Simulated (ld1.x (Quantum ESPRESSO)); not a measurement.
# Tl: generating and testing a TM potential, part 2 of 2

Task: generate the file, and judge it by its errors in other configurations, its logarithmic derivatives, its ghosts and its cutoff.

ld1.x (Quantum ESPRESSO) 7.5; PBE, scalar-relativistic. Earlier steps stand in the parts before.

## Step 3: Configuration tests

Contents of Tl.test.in:

```
 &input
   title='Tl', zed=81., rel=1, dft='PBE', iswitch=2,
   config='[Xe] 4f14 5d10 6s2 6p1'
 /
 &test
   file_pseudo='Tl.UPF', nconf=8,
   configts(1)='5s2 5p6 5d10 6s2 6p1',
   configts(2)='5s2 5p6 5d10 6s2 6p0',
   configts(3)='5s2 5p6 5d10 6s1 6p0',
   configts(4)='5s2 5p6 5d10 6s0 6p0',
   configts(5)='5s2 5p6 5d9 6s2 6p1',
   configts(6)='5s2 5p6 5d10 6s2 6p0.5',
   configts(7)='5s2 5p6 5d10 6s1 6p1',
   configts(8)='5s1 5p6 5d10 6s2 6p1'
 /
```

Started as:

```
$ ld1.x < Tl.test.in > Tl.test.out
```

Tl.test.out, the pseudopotential blocks, each with the warnings that came before it:

```text
     Warning: n=1, l=0 expected 0 nodes, found 1
     Warning: n=2, l=1 expected 0 nodes, found 1
     ---------------------- Testing the pseudopotential ----------------------

     Tl
     scalar relativistic calculation

     atomic number is 81.00   valence charge is 21.00
     dft =PBE   lsd =0 sic =0 latt =0  beta=0.20 tr2=1.0E-14
     mesh =1281 r(mesh) = 100.03807 xmin = -7.00 dx = 0.01250

     n l     nl             e AE (Ry)        e PS (Ry)    De AE-PS (Ry)
     1 0     5S   1( 2.00)       -9.62833       -9.62834        0.00001
     2 1     5P   1( 6.00)       -5.59299       -5.59299        0.00000
     3 2     5D   1(10.00)       -1.13818       -1.13818        0.00000
     2 0     6S   1( 2.00)       -0.70160       -0.62477       -0.07683  !
     3 1     6P   1( 1.00)       -0.17421       -0.16852       -0.00569  !

     eps = 4.6E-15  iter = 17

     Etot =  -40491.900530 Ry,  -20245.950265 Ha, -550920.372580 eV
     Etotps =  -357.110004 Ry,    -178.555002 Ha,   -4858.729126 eV

     Ekin =     105.382653 Ry,      52.691327 Ha,    1433.804038 eV
     Encl =    -706.938715 Ry,    -353.469358 Ha,   -9618.391214 eV
     Ehrt =     287.895780 Ry,     143.947890 Ha,    3917.021639 eV
     Ecxc =     -45.149609 Ry,     -22.574804 Ha,    -614.291719 eV
     (Ecc =     -10.540124 Ry,      -5.270062 Ha,    -143.405694 eV)
     Epseu=       1.699886 Ry,       0.849943 Ha,      23.128130 eV

     ---------------------- End of pseudopotential test ----------------------

     ---------------------- Testing the pseudopotential ----------------------

     Tl
     [...]
     n l     nl             e AE (Ry)        e PS (Ry)    De AE-PS (Ry)
     1 0     5S   1( 2.00)      -10.16343      -10.16293       -0.00051
     2 1     5P   1( 6.00)       -6.12892       -6.12749       -0.00144
     3 2     5D   1(10.00)       -1.67244       -1.67021       -0.00223
     2 0     6S   1( 2.00)       -1.19866       -1.11981       -0.07885  !
     3 1     6P   1( 0.00)       -0.60196       -0.60552        0.00356

     eps = 8.8E-15  iter = 15

     Etot =  -40491.520765 Ry,  -20245.760383 Ha, -550915.205617 eV
     Etotps =  -356.731809 Ry,    -178.365905 Ha,   -4853.583521 eV
     dEtot_ae =       0.379765 Ry
     dEtot_ps =       0.378195 Ry,   Delta E=       0.001570 Ry

     [...]
     ---------------------- End of pseudopotential test ----------------------

     ---------------------- Testing the pseudopotential ----------------------

     Tl
     [...]
     n l     nl             e AE (Ry)        e PS (Ry)    De AE-PS (Ry)
     1 0     5S   1( 2.00)      -10.94332      -10.91711       -0.02621  !
     2 1     5P   1( 6.00)       -6.90921       -6.88230       -0.02691  !
     3 2     5D   1(10.00)       -2.43702       -2.41406       -0.02296  !
     2 0     6S   1( 1.00)       -1.86485       -1.77026       -0.09459  !
     3 1     6P   1( 0.00)       -1.17805       -1.18130        0.00325

     eps = 2.4E-15  iter = 11

     Etot =  -40489.993497 Ry,  -20244.996748 Ha, -550894.426072 eV
     Etotps =  -355.290741 Ry,    -177.645371 Ha,   -4833.976794 eV
     dEtot_ae =       1.907033 Ry
     dEtot_ps =       1.819263 Ry,   Delta E=       0.087770 Ry

     [...]
     ---------------------- End of pseudopotential test ----------------------

     ---------------------- Testing the pseudopotential ----------------------

     Tl
     [...]
     n l     nl             e AE (Ry)        e PS (Ry)    De AE-PS (Ry)
     1 0     5S   1( 2.00)      -11.78637      -11.73095       -0.05542  !
     2 1     5P   1( 6.00)       -7.75114       -7.69595       -0.05519  !
     3 2     5D   1(10.00)       -3.25725       -3.21229       -0.04496  !
     2 0     6S   1( 0.00)       -2.57367       -2.46252       -0.11115  !
     3 1     6P   1( 0.00)       -1.80271       -1.80764        0.00493

     eps = 2.7E-15  iter = 14

     Etot =  -40487.778213 Ry,  -20243.889107 Ha, -550864.285602 eV
     Etotps =  -353.177386 Ry,    -176.588693 Ha,   -4805.223126 eV
     dEtot_ae =       4.122317 Ry
     dEtot_ps =       3.932618 Ry,   Delta E=       0.189698 Ry

     [...]
     ---------------------- End of pseudopotential test ----------------------

     ---------------------- Testing the pseudopotential ----------------------

     Tl
     [...]
     n l     nl             e AE (Ry)        e PS (Ry)    De AE-PS (Ry)
     1 0     5S   1( 2.00)      -10.58686      -10.58582       -0.00104
     2 1     5P   1( 6.00)       -6.53251       -6.53237       -0.00014
     3 2     5D   1( 9.00)       -2.00971       -2.00815       -0.00156
     2 0     6S   1( 2.00)       -1.37813       -1.27912       -0.09901  !
     3 1     6P   1( 1.00)       -0.71680       -0.70842       -0.00838  !

     eps = 5.3E-15  iter = 18

     Etot =  -40490.339553 Ry,  -20245.169776 Ha, -550899.134403 eV
     Etotps =  -355.549568 Ry,    -177.774784 Ha,   -4837.498307 eV
     dEtot_ae =       1.560977 Ry
     dEtot_ps =       1.560436 Ry,   Delta E=       0.000541 Ry

     [...]
     ---------------------- End of pseudopotential test ----------------------

     ---------------------- Testing the pseudopotential ----------------------

     Tl
     [...]
     n l     nl             e AE (Ry)        e PS (Ry)    De AE-PS (Ry)
     1 0     5S   1( 2.00)       -9.87881       -9.87834       -0.00048
     2 1     5P   1( 6.00)       -5.84385       -5.84298       -0.00087
     3 2     5D   1(10.00)       -1.38862       -1.38736       -0.00126
     2 0     6S   1( 2.00)       -0.93669       -0.85862       -0.07807  !
     3 1     6P   1( 0.50)       -0.37588       -0.37384       -0.00204

     eps = 7.8E-15  iter = 17

     Etot =  -40491.764317 Ry,  -20245.882159 Ha, -550918.519309 eV
     Etotps =  -356.975710 Ry,    -178.487855 Ha,   -4856.901958 eV
     dEtot_ae =       0.136213 Ry
     dEtot_ps =       0.134294 Ry,   Delta E=       0.001919 Ry

     [...]
     ---------------------- End of pseudopotential test ----------------------

     ---------------------- Testing the pseudopotential ----------------------

     Tl
     [...]
     n l     nl             e AE (Ry)        e PS (Ry)    De AE-PS (Ry)
     1 0     5S   1( 2.00)      -10.30592      -10.27976       -0.02617  !
     2 1     5P   1( 6.00)       -6.27133       -6.24555       -0.02578  !
     3 2     5D   1(10.00)       -1.80546       -1.78379       -0.02168  !
     2 0     6S   1( 1.00)       -1.29043       -1.19647       -0.09397  !
     3 1     6P   1( 1.00)       -0.66987       -0.66166       -0.00820  !

     eps = 5.0E-15  iter = 17

     Etot =  -40490.912387 Ry,  -20245.456194 Ha, -550906.928209 eV
     Etotps =  -356.207032 Ry,    -178.103516 Ha,   -4846.443566 eV
     dEtot_ae =       0.988143 Ry
     dEtot_ps =       0.902972 Ry,   Delta E=       0.085171 Ry

     [...]
     ---------------------- End of pseudopotential test ----------------------

     ---------------------- Testing the pseudopotential ----------------------

     Tl
     [...]
     n l     nl             e AE (Ry)        e PS (Ry)    De AE-PS (Ry)
     1 0     5S   1( 1.00)      -10.77998      -10.80927        0.02928  !
     2 1     5P   1( 6.00)       -6.68892       -6.71094        0.02202  !
     3 2     5D   1(10.00)       -2.10122       -2.10023       -0.00099
     2 0     6S   1( 2.00)       -1.39206       -1.28789       -0.10417  !
     3 1     6P   1( 1.00)       -0.72058       -0.71417       -0.00641  !

     eps = 2.4E-15  iter = 13

     Etot =  -40481.718916 Ry,  -20240.859458 Ha, -550781.844656 eV
     Etotps =  -346.905722 Ry,    -173.452861 Ha,   -4719.892798 eV
     dEtot_ae =      10.181615 Ry
     dEtot_ps =      10.204282 Ry,   Delta E=      -0.022667 Ry

     [...]
     ---------------------- End of pseudopotential test ----------------------
```

Energies count from the reference configuration 5s2 5p6 5d10 6s2 6p1; the error is all-electron less pseudo.

```tsv
valence configuration	charge	ΔE all-electron (eV)	error AE − PS (meV)
5s2 5p6 5d10 6s2 6p0	+1	5.167	+21
5s2 5p6 5d10 6s1 6p0	+2	25.947	+1194
5s2 5p6 5d10 6s0 6p0	+3	56.087	+2581
5s2 5p6 5d9 6s2 6p1	+1	21.238	+7.4
5s2 5p6 5d10 6s2 6p0.5	+0.5	1.853	+26
5s2 5p6 5d10 6s1 6p1	+1	13.444	+1159
5s1 5p6 5d10 6s2 6p1	+1	138.528	-308
```

## Step 4: Logarithmic derivatives

Taken from the files of the generation run. The phase is arctan(r·u′/u) with u = r·R, unwrapped, with energies in Ry. A pole is an energy at which the radial function vanishes at the test radius. The pseudo phase is shifted by a multiple of π to meet the all-electron one at the reference energy. Levels narrower than the energy grid can be missing from the poles. The last column is the largest difference on the grid between −1 and +1 Ry.

| channel | radius (bohr) | reference (Ry) | poles AE | poles PS | window around the reference with phases within 0.05 rad (Ry) | largest difference near zero (rad) |
| --- | --- | --- | --- | --- | --- | --- |
| s | 2.25 | -9.63 | -9.60, 2.36 | -9.60, 2.97 | below -1.8 | 0.315 |
| p | 2.25 | -5.59 | -5.52, 4.68 | -5.52, 4.69 | below 0.2 | 0.075 |
| d | 2.25 | -1.14 | -0.66 | -0.65 | the whole range | 0.002 |

Phases (rad) along the scan:

| E (Ry) | s AE | s PS | d AE | d PS |
| --- | --- | --- | --- | --- |
| -12.00 | 1.432 | 1.432 | 1.441 | 1.441 |
| -11.52 | 1.428 | 1.428 | 1.438 | 1.438 |
| -11.04 | 1.424 | 1.424 | 1.435 | 1.435 |
| -10.56 | 1.418 | 1.418 | 1.432 | 1.432 |
| -10.08 | 1.409 | 1.409 | 1.429 | 1.429 |
| -9.60 | -1.621 | -1.621 | 1.425 | 1.425 |
| -9.12 | -1.724 | -1.724 | 1.421 | 1.421 |
| -8.64 | -1.733 | -1.733 | 1.417 | 1.417 |
| -8.16 | -1.741 | -1.740 | 1.412 | 1.412 |
| -7.68 | -1.748 | -1.748 | 1.407 | 1.407 |
| -7.20 | -1.756 | -1.756 | 1.401 | 1.401 |
| -6.72 | -1.766 | -1.765 | 1.394 | 1.394 |
| -6.24 | -1.776 | -1.775 | 1.387 | 1.387 |
| -5.76 | -1.788 | -1.787 | 1.378 | 1.378 |
| -5.28 | -1.802 | -1.800 | 1.368 | 1.368 |
| -4.80 | -1.819 | -1.817 | 1.356 | 1.357 |
| -4.32 | -1.840 | -1.837 | 1.342 | 1.342 |
| -3.84 | -1.867 | -1.863 | 1.323 | 1.323 |
| -3.36 | -1.903 | -1.897 | 1.297 | 1.297 |
| -2.88 | -1.954 | -1.944 | 1.259 | 1.259 |
| -2.40 | -2.031 | -2.012 | 1.192 | 1.192 |
| -1.92 | -2.163 | -2.124 | 1.028 | 1.029 |
| -1.44 | -2.428 | -2.331 | 0.070 | 0.071 |
| -0.96 | -3.018 | -2.768 | -1.396 | -1.396 |
| -0.48 | -3.817 | -3.524 | -1.626 | -1.625 |
| 0.00 | -4.252 | -4.089 | -1.719 | -1.718 |
| 0.48 | -4.452 | -4.356 | -1.785 | -1.784 |
| 0.96 | -4.560 | -4.494 | -1.849 | -1.847 |
| 1.44 | -4.629 | -4.577 | -1.925 | -1.922 |
| 1.92 | -4.677 | -4.633 | -2.032 | -2.027 |
| 2.40 | -4.715 | -4.674 | -2.209 | -2.199 |
| 2.88 | -4.747 | -4.707 | -2.550 | -2.532 |
| 3.36 | -4.776 | -4.735 | -3.193 | -3.167 |
| 3.84 | -4.804 | -4.759 | -3.847 | -3.833 |
| 4.32 | -4.832 | -4.783 | -4.198 | -4.193 |
| 4.80 | -4.863 | -4.806 | -4.375 | -4.374 |

## Step 5: Plane-wave convergence, by spherical Bessel functions

This step uses the generator's waves and projectors in a separate script. Basis: spherical Bessel functions vanishing at 20 bohr, q² up to the cutoff; potential fixed at the reference.

All-electron valence levels (Ry): 5s -9.6283, 6s -0.7016, 5p -5.5930, 6p -0.1742, 5d -1.1382. The lowest levels of each channel (Ry) by cutoff; the last column sums, over occupied levels, occupation times the distance from the level at 400 Ry. A positive value at high cutoff is not a bound level.

| cutoff (Ry) | s #1 | s #2 | p #1 | p #2 | d #1 | f #1 | Σ f·Δε (mRy) |
| --- | --- | --- | --- | --- | --- | --- | --- |
| 8 | -8.3425 | -0.3561 | -3.3941 | -0.0696 | -0.0807 | 0.0972 | 26975.8 |
| 21 | -8.8927 | -0.4601 | -5.4775 | -0.1587 | -0.8991 | 0.0972 | 4893.6 |
| 45 | -9.5772 | -0.6090 | -5.5902 | -0.1683 | -1.1368 | 0.0972 | 164.6 |
| 70 | -9.6014 | -0.6175 | -5.5929 | -0.1685 | -1.1381 | 0.0972 | 69.7 |
| 110 | -9.6262 | -0.6242 | -5.5930 | -0.1685 | -1.1382 | 0.0972 | 5.4 |
| 120 | -9.6271 | -0.6245 | -5.5930 | -0.1685 | -1.1382 | 0.0972 | 3.1 |
| 180 | -9.6281 | -0.6247 | -5.5930 | -0.1685 | -1.1382 | 0.0972 | 0.5 |
| 230 | -9.6283 | -0.6248 | -5.5930 | -0.1685 | -1.1382 | 0.0972 | 0.1 |
| 400 | -9.6283 | -0.6248 | -5.5930 | -0.1685 | -1.1382 | 0.0972 | 0.0 |

The sum stays within 10 mRy from 110 Ry and within 1 mRy from 180 Ry. The sum leaves out empty levels, which can need more. Ghost test: no level below the all-electron spectrum of its channel (s, p, d, f tested).

## Step 6: Results

The summary covers parts 1 to 2.

```
                                                quantity                                value
               cutoffs for 10 and 1 mRy, occupied levels                    110 Ry and 180 Ry
                                            bound ghosts                           none found
                       largest miss of a reference level                        1045 meV (6s)
                            largest test error (AE − PS)  +2581 meV, for 5s2 5p6 5d10 6s0 6p0
largest phase difference near zero energy, channels read                            0.315 rad
```

What this shows: Already in the reference configuration the 6s level is off by 1045 meV; it has no partial wave or projector of its own. The worst unpolarised test, 5s2 5p6 5d10 6s0 6p0, is off by 2581 meV on 56.1 eV; by total energies transferability rates as poor. That test lies far up in energy; among those under 40 eV, nearer to bonding, the largest error is 1194 meV. It counts as hard, with 110 Ry needed at the looser tolerance. The slowest occupied level is 5s: taken alone it needs 160 Ry to come within 1 mRy, against 110 Ry for 6s. No bound ghost shows below the valence levels. Of the channels read, s scatters worst near zero energy, by up to 0.31 rad. Note that the frozen 4f shell (-114 eV) lies hardly deeper, if at all, than the valence 5s shell (-131 eV). These are tests on the free atom; a crystal test is still owed.

Run time: the run behind this took 4.9 s of wall time on one thread of Intel Xeon Platinum 8259CL. The machine was shared, so the time is rough.
